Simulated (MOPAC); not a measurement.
# SnCNCl2F (SMILES N#[C][Sn]([F])([Cl])[Cl]) at PM3, part 2 of 2

MOPAC 23.2.5.

### 3 The doublet cation: a geometry optimisation at PM3

mol.mop reads:

```
PM3 CYCLES=300 CHARGE=1 DISP DOUBLET GNORM=0.05 UHF THREADS=1 AUX(PRECISION=6)
CCl2FNSn, PM3

N      1.587733 1    -1.834018 1     1.132902 1
C      0.894885 1    -1.050404 1     0.635598 1
Sn    -0.293860 1     0.305107 1    -0.218803 1
F     -1.782590 1    -0.609801 1    -0.984541 1
Cl     0.785669 1     1.397705 1    -1.965519 1
Cl    -1.158680 1     1.784900 1     1.353643 1
```

Command:

```console
$ mopac mol.mop
```

mol.out:

```text
MOPAC v23.2.5
PM3 CALCULATION RESULTS

 *  PM3        - The PM3 Hamiltonian to be used
 *  DOUBLET    - SPIN STATE DEFINED AS A DOUBLET
 *  UHF        - UNRESTRICTED HARTREE-FOCK CALCULATION
 *
 *
 *
 *                 CHARGE ON SYSTEM = +1
 *
 *
 *
 *  THREADS=1  - MULTI-THREADING NOT USED
 *  CYCLES=    - DO A MAXIMUM OF 300 STEPS
 *  GNORM      - EXIT WHEN GRADIENT NORM DROPS BELOW 0.050
 *  AUX        - OUTPUT AUXILIARY INFORMATION
 *  DISP       - PRINT DISPERSION AND HYDROGEN BOND ENERGIES
PM3 CYCLES=300 CHARGE=1 DISP DOUBLET GNORM=0.05 UHF THREADS=1 AUX(PRECISION=6)
 CCl2FNSn, PM3

   ATOM   CHEMICAL          X               Y               Z
  NUMBER   SYMBOL      (ANGSTROMS)     (ANGSTROMS)     (ANGSTROMS)

     1       N          1.58773300  *  -1.83401800  *   1.13290200  *
     2       C          0.89488500  *  -1.05040400  *   0.63559800  *
     3      Sn         -0.29386000  *   0.30510700  *  -0.21880300  *
     4       F         -1.78259000  *  -0.60980100  *  -0.98454100  *
     5      Cl          0.78566900  *   1.39770500  *  -1.96551900  *
     6      Cl         -1.15868000  *   1.78490000  *   1.35364300  *

          CARTESIAN COORDINATES

    NO.       ATOM           X           Y           Z

     1         N          1.5877     -1.8340      1.1329
     2         C          0.8949     -1.0504      0.6356
     3        Sn         -0.2939      0.3051     -0.2188
     4         F         -1.7826     -0.6098     -0.9845
     5        Cl          0.7857      1.3977     -1.9655
     6        Cl         -1.1587      1.7849      1.3536

           Empirical Formula: C N Sn F Cl2  =     6 atoms

      MOLECULAR POINT GROUP   :   Cs

 DOUBLET STATE CALCULATION

          UHF CALCULATION, NO. OF ALPHA ELECTRONS =   17
                           NO. OF BETA  ELECTRONS =   16

          Geometry optimization using EF

          DIAGONAL MATRIX USED AS START HESSIAN

 CYCLE:     1 TIME:   0.047 TIME LEFT:  2.00D  GRAD.:    89.458 HEAT:  199.7970
 CYCLE:     2 TIME:   0.008 TIME LEFT:  2.00D  GRAD.:   128.487 HEAT:  194.5319
 CYCLE:     3 TIME:   0.000 TIME LEFT:  2.00D  GRAD.:   152.806 HEAT:  193.3178
 CYCLE:     4 TIME:   0.000 TIME LEFT:  2.00D  GRAD.:    95.532 HEAT:  192.6825
 CYCLE:     5 TIME:   0.000 TIME LEFT:  2.00D  GRAD.:    28.306 HEAT:  191.1963
 CYCLE:     6 TIME:   0.000 TIME LEFT:  2.00D  GRAD.:    19.524 HEAT:  190.9067
 CYCLE:     7 TIME:   0.008 TIME LEFT:  2.00D  GRAD.:    25.818 HEAT:  190.5135
 CYCLE:     8 TIME:   0.000 TIME LEFT:  2.00D  GRAD.:    11.154 HEAT:  189.8729
 CYCLE:     9 TIME:   0.000 TIME LEFT:  2.00D  GRAD.:    15.322 HEAT:  189.6194
 CYCLE:    10 TIME:   0.000 TIME LEFT:  2.00D  GRAD.:     5.940 HEAT:  189.5330
 CYCLE:    11 TIME:   0.000 TIME LEFT:  2.00D  GRAD.:    12.563 HEAT:  189.5263
 CYCLE:    12 TIME:   0.000 TIME LEFT:  2.00D  GRAD.:     4.814 HEAT:  189.4595
 CYCLE:    13 TIME:   0.008 TIME LEFT:  2.00D  GRAD.:     3.077 HEAT:  189.4429
 CYCLE:    14 TIME:   0.000 TIME LEFT:  2.00D  GRAD.:     7.292 HEAT:  189.4238
 CYCLE:    15 TIME:   0.000 TIME LEFT:  2.00D  GRAD.:     3.663 HEAT:  189.4107
 CYCLE:    16 TIME:   0.000 TIME LEFT:  2.00D  GRAD.:    10.538 HEAT:  189.4005
 CYCLE:    17 TIME:   0.000 TIME LEFT:  2.00D  GRAD.:     6.742 HEAT:  189.3863
 CYCLE:    18 TIME:   0.008 TIME LEFT:  2.00D  GRAD.:     5.167 HEAT:  189.3804
 CYCLE:    19 TIME:   0.000 TIME LEFT:  2.00D  GRAD.:     1.146 HEAT:  189.3748
 CYCLE:    20 TIME:   0.000 TIME LEFT:  2.00D  GRAD.:     0.982 HEAT:  189.3689
 CYCLE:    21 TIME:   0.008 TIME LEFT:  2.00D  GRAD.:     1.365 HEAT:  189.3605
 CYCLE:    22 TIME:   0.000 TIME LEFT:  2.00D  GRAD.:     1.655 HEAT:  189.3543
 CYCLE:    23 TIME:   0.000 TIME LEFT:  2.00D  GRAD.:     1.505 HEAT:  189.3534
 CYCLE:    24 TIME:   0.000 TIME LEFT:  2.00D  GRAD.:     2.466 HEAT:  189.3525
 CYCLE:    25 TIME:   0.000 TIME LEFT:  2.00D  GRAD.:     2.292 HEAT:  189.3509
 CYCLE:    26 TIME:   0.000 TIME LEFT:  2.00D  GRAD.:     2.955 HEAT:  189.3491
 CYCLE:    27 TIME:   0.000 TIME LEFT:  2.00D  GRAD.:     3.302 HEAT:  189.3447
 CYCLE:    28 TIME:   0.008 TIME LEFT:  2.00D  GRAD.:     2.147 HEAT:  189.3545
 CYCLE:    29 TIME:   0.000 TIME LEFT:  2.00D  GRAD.:     2.405 HEAT:  189.3409
 CYCLE:    30 TIME:   0.000 TIME LEFT:  2.00D  GRAD.:     2.459 HEAT:  189.3402
 CYCLE:    31 TIME:   0.008 TIME LEFT:  2.00D  GRAD.:     3.465 HEAT:  189.3479
 CYCLE:    32 TIME:   0.000 TIME LEFT:  2.00D  GRAD.:     1.423 HEAT:  189.3355
 CYCLE:    33 TIME:   0.000 TIME LEFT:  2.00D  GRAD.:     1.225 HEAT:  189.3344
 CYCLE:    34 TIME:   0.000 TIME LEFT:  2.00D  GRAD.:     1.019 HEAT:  189.3326
 CYCLE:    35 TIME:   0.000 TIME LEFT:  2.00D  GRAD.:     1.315 HEAT:  189.3276
 CYCLE:    36 TIME:   0.000 TIME LEFT:  2.00D  GRAD.:     0.327 HEAT:  189.3270
 CYCLE:    37 TIME:   0.008 TIME LEFT:  2.00D  GRAD.:     1.071 HEAT:  189.3266
 CYCLE:    38 TIME:   0.000 TIME LEFT:  2.00D  GRAD.:     0.409 HEAT:  189.3262
 CYCLE:    39 TIME:   0.000 TIME LEFT:  2.00D  GRAD.:     0.810 HEAT:  189.3256
 CYCLE:    40 TIME:   0.000 TIME LEFT:  2.00D  GRAD.:     0.326 HEAT:  189.3251
 CYCLE:    41 TIME:   0.000 TIME LEFT:  2.00D  GRAD.:     0.765 HEAT:  189.3247
 CYCLE:    42 TIME:   0.000 TIME LEFT:  2.00D  GRAD.:     0.324 HEAT:  189.3243
 CYCLE:    43 TIME:   0.008 TIME LEFT:  2.00D  GRAD.:     0.825 HEAT:  189.3236
 CYCLE:    44 TIME:   0.000 TIME LEFT:  2.00D  GRAD.:     0.353 HEAT:  189.3231
 CYCLE:    45 TIME:   0.000 TIME LEFT:  2.00D  GRAD.:     0.473 HEAT:  189.3229
 CYCLE:    46 TIME:   0.000 TIME LEFT:  2.00D  GRAD.:     0.262 HEAT:  189.3224
 CYCLE:    47 TIME:   0.000 TIME LEFT:  2.00D  GRAD.:     0.816 HEAT:  189.3220
 CYCLE:    48 TIME:   0.008 TIME LEFT:  2.00D  GRAD.:     0.397 HEAT:  189.3214
 CYCLE:    49 TIME:   0.000 TIME LEFT:  2.00D  GRAD.:     0.511 HEAT:  189.3215
 CYCLE:    50 TIME:   0.000 TIME LEFT:  2.00D  GRAD.:     0.297 HEAT:  189.3204
 CYCLE:    51 TIME:   0.000 TIME LEFT:  2.00D  GRAD.:     0.529 HEAT:  189.3201
 CYCLE:    52 TIME:   0.000 TIME LEFT:  2.00D  GRAD.:     0.497 HEAT:  189.3194
 CYCLE:    53 TIME:   0.000 TIME LEFT:  2.00D  GRAD.:     0.258 HEAT:  189.3191
 CYCLE:    54 TIME:   0.008 TIME LEFT:  2.00D  GRAD.:     0.434 HEAT:  189.3190
 CYCLE:    55 TIME:   0.000 TIME LEFT:  2.00D  GRAD.:     0.318 HEAT:  189.3189
 CYCLE:    56 TIME:   0.000 TIME LEFT:  2.00D  GRAD.:     0.558 HEAT:  189.3187
 CYCLE:    57 TIME:   0.000 TIME LEFT:  2.00D  GRAD.:     0.344 HEAT:  189.3183
 CYCLE:    58 TIME:   0.000 TIME LEFT:  2.00D  GRAD.:     2.892 HEAT:  189.3245
 CYCLE:    59 TIME:   0.000 TIME LEFT:  2.00D  GRAD.:     0.508 HEAT:  189.3177
 CYCLE:    60 TIME:   0.008 TIME LEFT:  2.00D  GRAD.:     0.304 HEAT:  189.3178
 CYCLE:    61 TIME:   0.000 TIME LEFT:  2.00D  GRAD.:     0.310 HEAT:  189.3174
 CYCLE:    62 TIME:   0.000 TIME LEFT:  2.00D  GRAD.:     1.835 HEAT:  189.3235
 CYCLE:    63 TIME:   0.000 TIME LEFT:  2.00D  GRAD.:     0.491 HEAT:  189.3150
 CYCLE:    64 TIME:   0.008 TIME LEFT:  2.00D  GRAD.:     0.491 HEAT:  189.3151
 CYCLE:    65 TIME:   0.000 TIME LEFT:  2.00D  GRAD.:     0.272 HEAT:  189.3144
 CYCLE:    66 TIME:   0.000 TIME LEFT:  2.00D  GRAD.:     0.352 HEAT:  189.3142
 CYCLE:    67 TIME:   0.000 TIME LEFT:  2.00D  GRAD.:     0.361 HEAT:  189.3142
 CYCLE:    68 TIME:   0.000 TIME LEFT:  2.00D  GRAD.:     0.220 HEAT:  189.3145
 CYCLE:    69 TIME:   0.000 TIME LEFT:  2.00D  GRAD.:     0.204 HEAT:  189.3135
 CYCLE:    70 TIME:   0.008 TIME LEFT:  2.00D  GRAD.:     0.656 HEAT:  189.3142
 CYCLE:    71 TIME:   0.000 TIME LEFT:  2.00D  GRAD.:     0.534 HEAT:  189.3154
 CYCLE:    72 TIME:   0.000 TIME LEFT:  2.00D  GRAD.:     0.318 HEAT:  189.3129
 CYCLE:    73 TIME:   0.000 TIME LEFT:  2.00D  GRAD.:     0.155 HEAT:  189.3126
 CYCLE:    74 TIME:   0.000 TIME LEFT:  2.00D  GRAD.:     0.126 HEAT:  189.3126
 CYCLE:    75 TIME:   0.000 TIME LEFT:  2.00D  GRAD.:     0.103 HEAT:  189.3125
 CYCLE:    76 TIME:   0.008 TIME LEFT:  2.00D  GRAD.:     0.069 HEAT:  189.3124
 CYCLE:    77 TIME:   0.000 TIME LEFT:  2.00D  GRAD.:     0.065 HEAT:  189.3124
 CYCLE:    78 TIME:   0.000 TIME LEFT:  2.00D  GRAD.:     0.160 HEAT:  189.3123
 CYCLE:    79 TIME:   0.000 TIME LEFT:  2.00D  GRAD.:     0.118 HEAT:  189.3122
 CYCLE:    80 TIME:   0.000 TIME LEFT:  2.00D  GRAD.:     0.533 HEAT:  189.3130
 CYCLE:    81 TIME:   0.008 TIME LEFT:  2.00D  GRAD.:     0.284 HEAT:  189.3118
 CYCLE:    82 TIME:   0.000 TIME LEFT:  2.00D  GRAD.:     0.827 HEAT:  189.3130
 CYCLE:    83 TIME:   0.000 TIME LEFT:  2.00D  GRAD.:     0.255 HEAT:  189.3111
 CYCLE:    84 TIME:   0.008 TIME LEFT:  2.00D  GRAD.:     0.567 HEAT:  189.3128
 CYCLE:    85 TIME:   0.000 TIME LEFT:  2.00D  GRAD.:     0.279 HEAT:  189.3108
 CYCLE:    86 TIME:   0.008 TIME LEFT:  2.00D  GRAD.:     0.609 HEAT:  189.3120
 CYCLE:    87 TIME:   0.000 TIME LEFT:  2.00D  GRAD.:     0.221 HEAT:  189.3101
 CYCLE:    88 TIME:   0.008 TIME LEFT:  2.00D  GRAD.:     0.420 HEAT:  189.3112
 CYCLE:    89 TIME:   0.000 TIME LEFT:  2.00D  GRAD.:     0.265 HEAT:  189.3098
 CYCLE:    90 TIME:   0.008 TIME LEFT:  2.00D  GRAD.:     1.000 HEAT:  189.3124
 CYCLE:    91 TIME:   0.000 TIME LEFT:  2.00D  GRAD.:     0.169 HEAT:  189.3090
 CYCLE:    92 TIME:   0.008 TIME LEFT:  2.00D  GRAD.:     0.117 HEAT:  189.3092
 CYCLE:    93 TIME:   0.000 TIME LEFT:  2.00D  GRAD.:     0.219 HEAT:  189.3092
 CYCLE:    94 TIME:   0.000 TIME LEFT:  2.00D  GRAD.:     0.135 HEAT:  189.3091
 CYCLE:    95 TIME:   0.000 TIME LEFT:  2.00D  GRAD.:     0.086 HEAT:  189.3090
 CYCLE:    96 TIME:   0.008 TIME LEFT:  2.00D  GRAD.:     0.131 HEAT:  189.3088
 CYCLE:    97 TIME:   0.000 TIME LEFT:  2.00D  GRAD.:     0.630 HEAT:  189.3093
 CYCLE:    98 TIME:   0.000 TIME LEFT:  2.00D  GRAD.:     0.246 HEAT:  189.3084
 CYCLE:    99 TIME:   0.000 TIME LEFT:  2.00D  GRAD.:     0.170 HEAT:  189.3086
 CYCLE:   100 TIME:   0.008 TIME LEFT:  2.00D  GRAD.:     0.102 HEAT:  189.3082
 CYCLE:   101 TIME:   0.000 TIME LEFT:  2.00D  GRAD.:     0.167 HEAT:  189.3082
 CYCLE:   102 TIME:   0.000 TIME LEFT:  2.00D  GRAD.:     0.102 HEAT:  189.3082
 CYCLE:   103 TIME:   0.000 TIME LEFT:  2.00D  GRAD.:     0.045 HEAT:  189.3080

     GRADIENT =  0.04528 IS LESS THAN CUTOFF =  0.05000

 -------------------------------------------------------------------------------
 PM3 CYCLES=300 CHARGE=1 DISP DOUBLET GNORM=0.05 UHF THREADS=1 AUX(PRECISION=6)
 CCl2FNSn, PM3

     GEOMETRY OPTIMISED USING EIGENVECTOR FOLLOWING (EF).
     SCF FIELD WAS ACHIEVED

                              PM3 CALCULATION

          FINAL HEAT OF FORMATION =        189.30801 KCAL/MOL =     792.06471 KJ/MOL

          TOTAL ENERGY            =     -32889.05217 KCAL/MOL = ELECTRONIC ENERGY + CORE-CORE REPULSION
          ENERGY OF ATOMS         =      33078.36018 KCAL/MOL
                              SUM =        189.30801 KCAL/MOL
          DISPERSION ENERGY       =          0.00000 KCAL/MOL
                              SUM =        189.30801 KCAL/MOL = FINAL HEAT OF FORMATION

          TOTAL ENERGY            =      -1426.20429 EV
          ELECTRONIC ENERGY       =      -3499.28880 EV
          CORE-CORE REPULSION     =       2073.08452 EV
          COSMO AREA              =        154.32 SQUARE ANGSTROMS
          COSMO VOLUME            =        147.79 CUBIC ANGSTROMS

          GRADIENT NORM           =          0.04528          =       0.01848 PER ATOM
          IONIZATION POTENTIAL    =         16.600078 EV
          ALPHA SOMO LUMO (EV)    =        -16.600 -8.644
          BETA  SOMO LUMO (EV)    =        -16.601-10.197
          NO. OF ALPHA ELECTRONS  =         17
          NO. OF BETA  ELECTRONS  =         16
          MOLECULAR WEIGHT        =        234.6121         POINT GROUP:  C1

          MOLECULAR DIMENSIONS (Angstroms)

            Atom       Atom       Distance
           Cl     5    N     1     4.82059
           Cl     6    N     1     3.33759
            F     4   Cl     6     2.66604

          SCF CALCULATIONS        =        116

          WALL-CLOCK TIME         =      0.234 SECONDS
          COMPUTATION TIME        =      0.227 SECONDS

   ATOM   CHEMICAL          X               Y               Z
  NUMBER   SYMBOL      (ANGSTROMS)     (ANGSTROMS)     (ANGSTROMS)

     1       N          1.47582284  *  -1.74662348  *   1.39385448  *
     2       C          0.85008125  *  -1.02455522  *   0.73606644  *
     3      Sn         -0.18682834  *   0.17191861  *  -0.42730531  *
     4       F         -1.91754186  *  -0.49092249  *  -0.82985422  *
     5      Cl          0.74948139  *   1.58172194  *  -2.01681635  *
     6      Cl         -1.12311942  *   1.68757757  *   1.45070113  *

                             CARTESIAN COORDINATES

   1    N        1.475822845    -1.746623485     1.393854478
   2    C        0.850081245    -1.024555222     0.736066436
   3   Sn       -0.186828342     0.171918610    -0.427305305
   4    F       -1.917541857    -0.490922490    -0.829854217
   5   Cl        0.749481386     1.581721944    -2.016816352
   6   Cl       -1.123119418     1.687577570     1.450701126

           Empirical Formula: C N Sn F Cl2  =     6 atoms

      MOLECULAR POINT GROUP   :   C1

          ALPHA EIGENVALUES
 -61.88787 -60.25396 -35.44198 -26.34052 -23.79384 -21.62070 -21.30702 -20.79788
 -18.98738 -18.53318 -17.95314 -17.69813 -17.63658 -17.44967 -16.71890 -16.65230
 -16.60008  -8.64356  -7.17793  -5.46865  -5.13899  -3.27572  -3.16897   1.29805

           BETA EIGENVALUES
 -60.22260 -58.49034 -35.43524 -26.34000 -23.77471 -21.61194 -21.30159 -20.79286
 -18.95079 -18.49833 -17.93204 -17.65986 -17.50585 -16.72098 -16.65418 -16.60114
 -10.19675  -8.62098  -7.15755  -5.42492  -5.14152  -3.27030  -3.16379   1.30287

              NET ATOMIC CHARGES AND DIPOLE CONTRIBUTIONS

  ATOM NO.   TYPE          CHARGE      No. of ELECS.   s-Pop       p-Pop
    1          N           0.229301        4.7707     1.71874     3.05196
    2          C          -0.619927        4.6199     1.39590     3.22403
    3         Sn           1.293748        2.7063     1.07018     1.63607
    4          F          -0.311845        7.3118     1.65467     5.65718
    5         Cl           0.036279        6.9637     1.98075     4.98297
    6         Cl           0.372444        6.6276     1.98437     4.64319
 DIPOLE           X         Y         Z       TOTAL
 POINT-CHG.    -0.234     4.378     1.366     4.592
 HYBRID        -0.251    -0.869     0.209     0.928
 SUM           -0.485     3.510     1.575     3.877

          ATOMIC ORBITAL ELECTRON POPULATIONS

     Atom    s        px        py        pz
    1  N   1.71874   1.01096   1.03032   1.01067
    2  C   1.39590   1.07411   1.07553   1.07439
    3 Sn   1.07018   0.55727   0.55002   0.52878
    4  F   1.65467   1.77918   1.93233   1.94566
    5 Cl   1.98075   1.82197   1.64518   1.51582
    6 Cl   1.98437   1.92123   1.33962   1.38234

                    (SZ)    =    0.500000
                    (S**2)  =    0.750122

          ATOMIC ORBITAL SPIN POPULATIONS

    Atom   Total    s     px     py     pz
         Atomic
    1  N -0.0037 -0.000 -0.002 -0.001 -0.001
    2  C  0.0108  0.004  0.003  0.002  0.002
    3 Sn -0.0054 -0.002 -0.000 -0.002 -0.001
    4  F -0.0008  0.000 -0.000 -0.000 -0.000
    5 Cl  0.0109 -0.000  0.004  0.002  0.005
    6 Cl  0.9882  0.001  0.021  0.540  0.427

 *                    *
 * JOB ENDED NORMALLY *
 *                    *

 TOTAL JOB TIME:             0.23 SECONDS

 == MOPAC DONE ==
```

Wall time 0.26 s (1 thread of Intel Xeon 6975P-C (Granite Rapids), shared host).

Steps, from the record of the run:

```csv
step,energy from the first frame kept (eV),largest force (eV/Å)
0,0.0000,3.0789
5,-0.3855,0.5592
10,-0.4454,0.3383
15,-0.4508,0.3462
20,-0.4526,0.0331
25,-0.4531,0.0858
30,-0.4531,0.0970
35,-0.4540,0.0085
40,-0.4541,0.0227
45,-0.4542,0.0074
50,-0.4543,0.0162
55,-0.4544,0.0175
60,-0.4544,0.0099
65,-0.4546,0.0112
70,-0.4545,0.0141
75,-0.4547,0.0018
80,-0.4547,0.0093
85,-0.4547,0.0202
90,-0.4548,0.0053
95,-0.4548,0.0043
100,-0.4548,0.0057
102,-0.4548,0.0013
```

After the run. Bond lengths: N1–C2 1.160 Å, C2–Sn3 1.965 Å, Sn3–F4 1.897 Å, Sn3–Cl5 2.322 Å, Sn3–Cl6 2.589 Å. Angles: N1–C2–Sn3 178.2°, C2–Sn3–F4 113.2°, C2–Sn3–Cl5 124.2°, C2–Sn3–Cl6 96.8°, F4–Sn3–Cl5 115.8°, F4–Sn3–Cl6 91.6°, Cl5–Sn3–Cl6 106.7°.

### 4 Summary of results

What follows sums up all 2 parts.

Level: PM3.

| quantity | value |
| --- | --- |
| run 1, PM3: total energy at the end | -52.82659 Eh |
| run 1, PM3: dipole moment | 0.37 D |
| run 1, PM3: HOMO energy | -12.14 eV |
| run 1, PM3: LUMO energy | -3.69 eV |
| run 1, PM3: HOMO–LUMO gap | 8.44 eV |
| run 1, PM3: heat of formation | -70.8 kcal/mol |
| doublet cation: total energy at the end | -52.41204 Eh |
| doublet cation: HOMO energy (over α and β) | -16.60 eV |
| doublet cation: heat of formation | 189.3 kcal/mol |
| doublet cation: ⟨S²⟩ | 0.750 |
| adiabatic ionisation energy (to the doublet cation, no zero-point term) | 11.280 eV |

The adiabatic ionisation energy (to the doublet cation, no zero-point term) is 11.28 eV (260 kcal/mol). The optimisation (run 1, PM3) took 22 steps and changed the energy by -0.095 eV. The optimisation (doublet cation) took 102 steps and changed the energy by -0.455 eV.
